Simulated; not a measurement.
# NaSr2IO6: the cost of one run

Computed with an electronic-structure code through its Python package. Level of theory: DFT LDA, plane waves, PAW.

### Step 1. Starting point

The structure is cubic, space group Fm-3m (No. 225). Conventional cell: a = 8.219 Å, b = 8.219 Å, c = 8.219 Å, α = 90.00°, β = 90.00°, γ = 90.00°. Around Na (site symmetry m-3m) lie 6 O at 2.22 Å. Sr (site symmetry -43m) has 12 O at 2.91 Å as nearest neighbours. Around I (site symmetry m-3m) lie 6 O at 1.89 Å. O (site symmetry 4mm) is surrounded by 1 I at 1.89 Å and 1 Na at 2.22 Å.

The script holds or builds the structure itself.

### Step 2. Script

run_yaml_run.py reads:

```python
import dft
import numpy as np

INPUT = """
crystal:
  lattice:
    - [0.0, 4.109715, 4.109715]
    - [4.109715, 0.0, 4.109715]
    - [4.109715, 4.109715, 0.0]
  atoms:
    - { symbol: Na, position: [0.5, 0.5, 0.5] }
    - { symbol: Sr, position: [0.25, 0.25, 0.25] }
    - { symbol: Sr, position: [0.75, 0.75, 0.75] }
    - { symbol: I, position: [0.0, 0.0, 0.0] }
    - { symbol: O, position: [0.769851, 0.230149, 0.230149] }
    - { symbol: O, position: [0.230149, 0.769851, 0.769851] }
    - { symbol: O, position: [0.230149, 0.769851, 0.230149] }
    - { symbol: O, position: [0.769851, 0.230149, 0.769851] }
    - { symbol: O, position: [0.230149, 0.230149, 0.769851] }
    - { symbol: O, position: [0.769851, 0.769851, 0.230149] }
kpoints:
  mp_grid: { grid: [5, 5, 5] }
hamiltonian:
  xc: lda
scf:
  occupations: { method: fermi_dirac, width: 0.1 }
basis:
  ecutwfc: 470
output:
  forces: true
  stress: true
total_charge: -1
"""

planned = dft.Session.from_yaml(INPUT).plan(threads=1, pin="off")
outcome = planned.execute()
rep = outcome.report

n_atoms = len(rep["lattice"]["sites"])
print("F =", round(rep["free_energy_ev"], 4), "eV for", n_atoms, "atoms")
print("E(sigma -> 0) =", round(rep["energy_sigma0_ev"], 4), "eV, TS =", round(rep["entropy_ts_ev"], 5), "eV")
print("closed by", rep["closed_by"], "after", rep["n_iterations"], "iterations")

sigma = rep["stress_gpa"]
voigt = [sigma[0][0], sigma[1][1], sigma[2][2], sigma[1][2], sigma[0][2], sigma[0][1]]
print("stress xx yy zz yz xz xy (GPa, compression positive):", " ".join(f"{s:.3f}" for s in voigt))
print("P =", round(10 * float(np.mean(voigt[:3])), 2), "kbar")
```

### Step 3. Launch

The run is started by

```sh
> python run_yaml_run.py
```

What time and memory should one allow on 1 thread of Arm Neoverse V2, shared host?

About 5.5 s, with a peak of 0.48 GiB.
